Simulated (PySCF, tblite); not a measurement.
**C₈H₁₁AsO: infrared bands, NMR shifts and electronic excitations in gas and solvents**

Aim: compute the infrared bands, NMR shifts and electronic excitations of C₈H₁₁AsO (`c1coc([C@@H]2CCC[AsH]2)c1`), and see what a dielectric continuum does where one was used.

Programs: tblite 0.8.0 and PySCF 2.14.0, with density-fitted response routines of our own. Each step states its level of theory. These are calculated values for one molecule, in the gas phase or a continuum, unless marked as measured. Atoms count from 0, in the outputs and in this text.

## 1. The molecule as given

21 atoms, charge 0, multiplicity 1; geometry from: force field or distance geometry start.

Bonds of the start (Å): C0–C1 1.38, C1–O2 1.30, O2–C3 1.33, C3–C4 1.49, C4–C5 1.53, C5–C6 1.52, C6–C7 1.52, C7–As8 1.97, C3–C9 1.37, C9–C0 1.38, As8–C4 1.97, C0–H10 1.07, C1–H11 1.09, C4–H12 1.11, C5–H13 1.11, C5–H14 1.12, C6–H15 1.10, C6–H16 1.11, C7–H17 1.10, C7–H18 1.12, As8–H19 1.56, C9–H20 1.08.

## 2. Geometry optimisation with GFN2-xTB

What the job is given:

```
{"job": {"kind": "relax", "xc": "GFN2-xTB", "basis": "xTB"}, "charge": 0, "multiplicity": 1}
C      3.469500    -0.016800     0.085700
C      2.894600    -0.189000     1.325000
O      1.603900    -0.295000     1.226500
C      1.273800    -0.179800    -0.055200
C     -0.130900    -0.232200    -0.561100
C     -0.903500     1.039100    -0.206000
C     -2.386000     0.717800    -0.200200
C     -2.584000    -0.550000     0.620200
As    -1.097800    -1.771600     0.193700
C      2.407900    -0.008200    -0.803200
H      4.508600     0.099800    -0.144800
H      3.434500    -0.249500     2.273000
H     -0.121700    -0.345400    -1.664600
H     -0.679000     1.846900    -0.938500
H     -0.611900     1.405700     0.812600
H     -2.737400     0.549100    -1.227400
H     -2.965900     1.557500     0.246400
H     -2.559000    -0.322700     1.700700
H     -3.564400    -1.026300     0.377700
H     -1.728200    -2.136200    -1.184600
H      2.468100     0.123900    -1.876500
```

Started as:

```bash
> OMP_NUM_THREADS=1 python probes_run.py task.json out
```

One launch serves the whole session: the jobs run in the order shown.

What it wrote:

```text
step      E/eV     max force
  0    -793.29134    2.840
  1    -793.44830    0.575
  2    -793.46871    0.374
  3    -793.48570    0.333
  4    -793.49348    0.286
  5    -793.50361    0.274
  6    -793.51156    0.239
  7    -793.51698    0.175
  8    -793.52061    0.180
  9    -793.52395    0.156
 10    -793.52753    0.151
 11    -793.53159    0.180
 12    -793.53624    0.187
 13    -793.54142    0.203
 14    -793.54677    0.243
 15    -793.55115    0.198
 16    -793.55410    0.100
 17    -793.55602    0.093
 18    -793.55751    0.101
 19    -793.55896    0.122
 20    -793.56036    0.103
 21    -793.56156    0.073
 22    -793.56250    0.066
 23    -793.56324    0.078
 24    -793.56383    0.069
 25    -793.56426    0.045
 26    -793.56454    0.030
 27    -793.56471    0.030
 28    -793.56488    0.032
 29    -793.56505    0.032
 30    -793.56524    0.032
 31    -793.56543    0.034
 32    -793.56561    0.042
 33    -793.56582    0.044
 34    -793.56610    0.045
 35    -793.56646    0.056
 36    -793.56691    0.057
 37    -793.56744    0.054
 38    -793.56802    0.058
 39    -793.56866    0.069
 40    -793.56939    0.073
 41    -793.57023    0.069
 42    -793.57115    0.073
 43    -793.57213    0.069
 44    -793.57310    0.077
 45    -793.57403    0.085
 46    -793.57491    0.074
 47    -793.57569    0.071
 48    -793.57638    0.060
 49    -793.57700    0.054
 50    -793.57755    0.053
 51    -793.57799    0.052
 52    -793.57834    0.046
 53    -793.57863    0.048
 54    -793.57890    0.049
 55    -793.57914    0.045
 56    -793.57938    0.036
 57    -793.57966    0.036
 58    -793.57990    0.033
 59    -793.58026    0.044
 60    -793.58060    0.046
 61    -793.58091    0.037
 62    -793.58117    0.034
 63    -793.58147    0.051
 64    -793.58185    0.056
 65    -793.58227    0.059
 66    -793.58273    0.072
 67    -793.58323    0.067
 68    -793.58377    0.053
 69    -793.58431    0.046
 70    -793.58484    0.050
 71    -793.58540    0.054
 72    -793.58605    0.072
 73    -793.58665    0.071
 74    -793.58701    0.050
 75    -793.58687    0.078
 76    -793.58733    0.031
 77    -793.58743    0.027
 78    -793.58768    0.021
 79    -793.58781    0.022
 80    -793.58797    0.023
 81    -793.58810    0.025
 82    -793.58826    0.026
 83    -793.58840    0.023
 84    -793.58849    0.018
 85    -793.58854    0.013
 86    -793.58858    0.015
 87    -793.58862    0.016
 88    -793.58868    0.015
 89    -793.58873    0.018
 90    -793.58879    0.016
 91    -793.58883    0.014
 92    -793.58886    0.012
 93    -793.58889    0.012
 94    -793.58891    0.010
 95    -793.58894    0.012
 96    -793.58896    0.014
 97    -793.58899    0.010
 98    -793.58900    0.007
```

Along the way: (not every step is listed)

```
step  energy from step 0 (eV)  largest force (eV/Å)
   0                   0.0000                2.8404
   1                  -0.1570                0.5750
   2                  -0.1774                0.3740
   3                  -0.1944                0.3332
   4                  -0.2021                0.2864
   5                  -0.2123                0.2738
   6                  -0.2202                0.2387
   7                  -0.2256                0.1749
   8                  -0.2293                0.1804
  16                  -0.2628                0.1005
  24                  -0.2725                0.0693
  32                  -0.2743                0.0419
  40                  -0.2781                0.0729
  48                  -0.2850                0.0599
  56                  -0.2880                0.0363
  64                  -0.2905                0.0556
  72                  -0.2947                0.0718
  80                  -0.2966                0.0227
  88                  -0.2973                0.0154
  93                  -0.2976                0.0124
  94                  -0.2976                0.0100
  95                  -0.2976                0.0117
  96                  -0.2976                0.0144
  97                  -0.2976                0.0099
  98                  -0.2977                0.0068
```

Close pairs (by a distance rule), those that changed most:

```
   bond  before (Å)  after (Å)  change (Å)
  C1–O2       1.299      1.346      +0.047
 C4–As8       1.968      2.014      +0.045
As8–H19       1.559      1.518      -0.040
  C0–C9       1.385      1.419      +0.034
 C5–H14       1.121      1.094      -0.027
 C7–H18       1.117      1.092      -0.025
  O2–C3       1.329      1.352      +0.023
 C5–H13       1.113      1.092      -0.021
```

The end geometry stands in the next job.

## 3. Vibrational analysis with GFN2-xTB

What the job is given:

```
{"job": {"kind": "ir", "xc": "GFN2-xTB", "basis": "xTB"}, "charge": 0, "multiplicity": 1}
C      3.413794     0.092989     0.246126
C      2.766907    -0.463412     1.302219
O      1.465805    -0.646590     1.011430
C      1.264176    -0.201037    -0.248826
C     -0.131898    -0.269111    -0.746726
C     -0.902958     1.021001    -0.413281
C     -2.372824     0.675837    -0.215044
C     -2.426016    -0.456019     0.801807
As    -1.071984    -1.774923     0.203639
C      2.434704     0.267189    -0.765733
H      4.452098     0.348830     0.186390
H      3.102599    -0.769070     2.273136
H     -0.126776    -0.436623    -1.828054
H     -0.767244     1.767895    -1.198275
H     -0.511466     1.437566     0.519186
H     -2.797990     0.339750    -1.165446
H     -2.936872     1.549990     0.120511
H     -2.141638    -0.086805     1.792053
H     -3.421216    -0.897067     0.882779
H     -1.886243    -2.165908    -1.016868
H      2.586123     0.682462    -1.741494
```

What it wrote:

```text
mode    cm-1     km/mol
  1      37.1      0.29
  2      49.1      0.71
  3     103.3      0.19
  4     162.8      0.88
  5     270.5      1.17
  6     292.2      5.63
  7     298.8      5.20
  8     395.3      2.31
  9     471.6      7.46
 10     563.0     33.78
 11     585.9      1.31
 12     595.8      7.93
 13     645.9      7.17
 14     685.6     13.37
 15     716.0     27.26
 16     757.1      9.45
 17     781.4     21.38
 18     818.4      8.42
 19     829.4     27.86
 20     844.0      1.08
 21     859.4      0.90
 22     891.3      4.21
 23     926.4     10.68
 24     953.4     21.15
 25     989.7      5.23
 26    1015.6     11.18
 27    1043.8     18.43
 28    1066.3      7.07
 29    1089.7      5.96
 30    1100.0     21.30
 31    1126.9      1.76
 32    1143.0      1.76
 33    1147.3      2.51
 34    1204.9     20.88
 35    1219.6      6.39
 36    1244.2      2.99
 37    1249.3     10.13
 38    1259.0      0.84
 39    1317.4      0.22
 40    1332.0      1.92
 41    1368.1     12.03
 42    1452.4      0.11
 43    1482.9      2.21
 44    1492.1      6.11
 45    1496.4     33.38
 46    1597.0     10.78
 47    1832.9    790.44
 48    2919.8     19.26
 49    2927.5     31.70
 50    2942.7     27.99
 51    2956.0     56.28
 52    2956.9     83.98
 53    2964.3     73.88
 54    2973.7     61.95
 55    3166.8      3.01
 56    3176.3     24.75
 57    3186.0     23.50
```

The strongest bands and the atoms that carry them (share of the mass-weighted mode):

```
cm⁻¹  km/mol                                   atoms
 563    33.8             C7 50 %, H17 15 %, As8 12 %
1496    33.4               C1 31 %, C0 24 %, C3 17 %
1833   790.4                                H19 99 %
2928    31.7                                H17 82 %
2956    56.3  H14 24 %, H16 24 %, H18 23 %, H15 21 %
2957    84.0            H14 38 %, H16 33 %, H13 13 %
2964    73.9            H18 61 %, H16 15 %, H15 11 %
2974    62.0                      H13 75 %, H14 11 %
```

## 4. Relaxing the molecule at PBE0-D3(BJ)/def2-SVP

What the job is given:

```
{"job": {"xc": "PBE0", "basis": "def2-SVP", "d3": "d3bj", "grid": 1, "shake": 0.01, "kind": "geom"}, "charge": 0, "multiplicity": 1}
C      3.434200     0.067430     0.250310
C      2.761230    -0.467940     1.300060
O      1.445610    -0.648910     1.002780
C      1.297410    -0.198780    -0.252350
C     -0.134710    -0.275790    -0.757280
C     -0.906870     1.025820    -0.415670
C     -2.363250     0.673840    -0.214800
C     -2.410560    -0.450570     0.796750
As    -1.073810    -1.769520     0.222990
C      2.432010     0.264750    -0.755710
H      4.443230     0.345910     0.195220
H      3.108400    -0.768150     2.279840
H     -0.155060    -0.426410    -1.837650
H     -0.783930     1.770660    -1.191270
H     -0.515910     1.426800     0.519450
H     -2.798520     0.353810    -1.157970
H     -2.934930     1.561110     0.118460
H     -2.150900    -0.080960     1.797880
H     -3.423360    -0.904900     0.885070
H     -1.911180    -2.159010    -1.011950
H      2.569730     0.683080    -1.751130
```

What it wrote:

```text
step   0  E = -2621.28858174  max force = 0.068636
step   1  E = -2621.29764845  max force = 0.009153
step   2  E = -2621.29817760  max force = 0.004445
step   3  E = -2621.29839702  max force = 0.011264
step   4  E = -2621.29912181  max force = 0.009240
step   5  E = -2621.29965301  max force = 0.006580
step   6  E = -2621.30012084  max force = 0.002587
step   7  E = -2621.30029990  max force = 0.002306
step   8  E = -2621.30034679  max force = 0.000680
step   9  E = -2621.30035387  max force = 0.000420
optimisation converged
```

It took 5.1 min on 1 thread of Arm Neoverse V1, shared host; peak memory 1.1 GiB.

Step by step:

```
step  energy from step 0 (eV)  largest force component (eV/Å)
   0                   0.0000                          3.5294
   1                  -0.2467                          0.4707
   2                  -0.2611                          0.2286
   3                  -0.2671                          0.5792
   4                  -0.2868                          0.4751
   5                  -0.3013                          0.3384
   6                  -0.3140                          0.1330
   7                  -0.3189                          0.1186
   8                  -0.3201                          0.0350
   9                  -0.3203                          0.0216
```

Distances of close pairs at the start and the end, largest changes first:

```
  bond  before (Å)  after (Å)  change (Å)
 C3–C9       1.325      1.368      +0.043
 C3–C4       1.520      1.478      -0.043
C0–H10       1.048      1.088      +0.040
C5–H13       1.082      1.102      +0.020
C7–As8       1.964      1.982      +0.018
C6–H15       1.087      1.104      +0.017
C4–As8       2.018      2.033      +0.015
 O2–C3       1.342      1.356      +0.014
```

The next job starts from the end point, and lists it.

```
                         at the end point                value
  point group (found at 0.08 Å tolerance)                   C1
rotational constants (GHz, main isotopes)  1.992, 0.626, 0.558
                        dipole moment (D)                 1.21
```

## 5. Nuclear shieldings: PBE0/pcSseg-1

What the job is given:

```
{"job": {"kind": "nmr", "xc": "PBE0", "basis": "pcSseg-1"}, "charge": 0, "multiplicity": 1}
C      3.510208    -0.058082     0.181176
C      2.840379     0.043509     1.361888
O      1.506926     0.039554     1.144774
C      1.299154    -0.062903    -0.190890
C     -0.104154    -0.113086    -0.651317
C     -0.971732     1.054024    -0.151066
C     -2.437915     0.644521    -0.145392
C     -2.546627    -0.680476     0.597567
As    -1.049686    -1.808255    -0.045850
C      2.504283    -0.129278    -0.834195
H      4.589801    -0.077871     0.048153
H      3.157723     0.126235     2.397826
H     -0.092453    -0.143443    -1.749427
H     -0.795360     1.952617    -0.764762
H     -0.660870     1.305305     0.876546
H     -2.796185     0.519057    -1.182131
H     -3.065607     1.425402     0.316957
H     -2.402528    -0.539256     1.680884
H     -3.508817    -1.192951     0.453488
H     -1.689479    -2.056359    -1.413891
H      2.651147    -0.218205    -1.908252
```

With the program's defaults for keys left out, this is: GIAO PBE0/pcSseg-1 NMR shielding, non-relativistic, gas phase.

What it wrote:

```text
coarse grid: 81144 points
cycle   1  E = -2621.4704101673  dE =  7.655e-01  |g| = 8.403e-01  |ddm| = 4.422e+00
cycle   2  E = -2621.4386306068  dE =  3.178e-02  |g| = 8.201e-01  |ddm| = 1.018e+00
cycle   3  E = -2621.5393217851  dE = -1.007e-01  |g| = 1.832e-01  |ddm| = 6.843e-01
cycle   4  E = -2621.5454370129  dE = -6.115e-03  |g| = 6.047e-02  |ddm| = 1.689e-01
cycle   5  E = -2621.5460109781  dE = -5.740e-04  |g| = 2.006e-02  |ddm| = 5.887e-02
cycle   6  E = -2621.5461086907  dE = -9.771e-05  |g| = 4.584e-03  |ddm| = 2.248e-02
cycle   7  E = -2621.5461133835  dE = -4.693e-06  |g| = 1.054e-03  |ddm| = 5.583e-03
final grid: 173040 points
cycle   8  E = -2621.5461799805  dE =  2.103e-07  |g| = 1.519e-03  |ddm| = 5.070e-03
cycle   9  E = -2621.5461790687  dE =  9.118e-07  |g| = 2.439e-03  |ddm| = 4.488e-03
cycle  10  E = -2621.5461805853  dE = -1.517e-06  |g| = 3.054e-04  |ddm| = 2.705e-03
cycle  11  E = -2621.5461806086  dE = -2.325e-08  |g| = 4.583e-05  |ddm| = 3.225e-04
cycle  12  E = -2621.5461806089  dE = -3.570e-10  |g| = 1.267e-05  |ddm| = 4.963e-05
converged SCF energy = -2621.5461806089

GIAO shielding tensors (ppm)
atom      isotropic    diamagn.    paramagn.     s11        s22        s33       span
  0 C       68.352     260.273    -191.921    -17.747     65.825    156.979    174.726
  1 C       39.109     248.550    -209.442    -39.906     51.281    105.952    145.858
  2 O       31.096     397.983    -366.888   -105.474    -46.123    244.885    350.359
  3 C       23.059     251.875    -228.816    -55.265     26.937     97.506    152.771
  4 C      146.472     243.266     -96.795    111.660    156.842    170.912     59.252
  5 C      145.507     245.600    -100.094    116.338    155.514    164.667     48.329
  6 C      147.201     248.147    -100.946    120.850    154.080    166.674     45.824
  7 C      156.713     250.122     -93.409    130.629    161.398    178.111     47.483
  8 As    1433.048    2873.538   -1440.490   1169.827   1546.113   1583.203    413.376
  9 C       74.015     253.228    -179.213     -5.471     75.417    152.098    157.568
 10 H       24.906      29.674      -4.768     22.858     24.939     26.923      4.065
 11 H       23.968      28.516      -4.549     20.846     24.484     26.573      5.727
 12 H       27.762      32.586      -4.824     23.003     26.103     34.181     11.178
 13 H       29.147      30.246      -1.099     23.986     27.624     35.831     11.846
 14 H       29.478      30.695      -1.217     23.864     29.705     34.864     11.001
 15 H       29.740      30.364      -0.624     25.430     26.931     36.858     11.428
 16 H       28.977      28.271       0.706     23.431     26.090     37.412     13.981
 17 H       29.702      29.881      -0.179     24.712     26.944     37.451     12.740
 18 H       29.413      28.850       0.563     24.039     26.234     37.965     13.925
 19 H       27.780      30.598      -2.817     21.257     23.648     38.436     17.180
 20 H       25.127      32.676      -7.549     22.269     24.769     28.342      6.073
```

It took 60 s on 1 thread of Arm Neoverse V1, shared host; peak memory 1.4 GiB.

The references, computed at this level on geometries of the same kind, shield at (ppm): 1H TMS 31.27, 13C TMS 184.4, 17O H2O 334.6, 75As AsH3 1910. Their shielding less the atom's gives the shift. The references are single molecules in the gas phase, so shifts against H2O, NH3, PH3, H3PO4 or CFCl3 are not on the usual liquid scales and can be off by tens of ppm. Shifts against hydride references such as AlH4− lie on their own scale.

```
atoms                                                 environment  σ (ppm)  δ (ppm)
   C3         substituted aromatic carbon next to the ring oxygen     23.1    161.3
   C1                         aromatic CH next to the ring oxygen     39.1    145.3
   C0                                                 aromatic CH     68.4    116.1
   C9                                                 aromatic CH     74.0    110.4
   C5                                           sp3 CH2 in a ring    145.5     38.9
   C4                    sp3 CH bonded to As, on an aromatic ring    146.5     37.9
   C6                                           sp3 CH2 in a ring    147.2     37.2
   C7                                        sp3 CH2 bonded to As    156.7     27.7
  H11          hydrogen on an aromatic CH next to the ring oxygen    23.97     7.30
  H10                                  hydrogen on an aromatic CH    24.91     6.36
  H20                                  hydrogen on an aromatic CH    25.13     6.14
  H12     hydrogen on an sp3 CH bonded to As, on an aromatic ring    27.76     3.50
  H19  hydrogen on an arsenic bonded to 2 C, in a 5-membered ring    27.78     3.49
  H16                            hydrogen on an sp3 CH2 in a ring    28.98     2.29
  H13                            hydrogen on an sp3 CH2 in a ring    29.15     2.12
  H18                         hydrogen on an sp3 CH2 bonded to As    29.41     1.85
  H14                            hydrogen on an sp3 CH2 in a ring    29.48     1.79
  H17                         hydrogen on an sp3 CH2 bonded to As    29.70     1.56
  H15                            hydrogen on an sp3 CH2 in a ring    29.74     1.53
   O2                                        aromatic ring oxygen     31.1    303.5
  As8              arsenic bonded to 2 C, H, in a 5-membered ring     1433      477
```

The run also stored atomic charges by several schemes (e):

```
atoms  Mulliken    IAO  Hirshfeld  ESP fit
   C0     -0.16  -0.22      -0.09    -0.18
   C1      0.15   0.00       0.00    -0.19
   O2     -0.40  -0.25      -0.06    -0.06
   C3      0.30   0.16       0.05     0.04
   C4     -0.44  -0.28      -0.08     0.14
   C5     -0.14  -0.25      -0.07    -0.07
   C6     -0.21  -0.25      -0.07    -0.11
   C7     -0.36  -0.43      -0.12    -0.15
  As8      0.17   0.33       0.16    -0.17
   C9     -0.16  -0.23      -0.10    -0.26
```

Mayer bond orders: C0–C1 1.61, C1–O2 1.08, O2–C3 1.04, C3–C4 0.92, C4–C5 0.96, C5–C6 1.04, C6–C7 1.00, C7–As8 1.01, C3–C9 1.56, C9–C0 1.26, As8–C4 0.95.

Ring of atoms C0, C1, O2, C3, C9: NICS(0) -11.5, NICS(1) -9.8, NICS(1)zz -24.3 ppm (means of both faces).

Ring of atoms C4, C5, C6, C7, As8: NICS(0) -6.1, NICS(1) -4.0, NICS(1)zz -2.9 ppm (means of both faces).

[end of part 1 of 2]
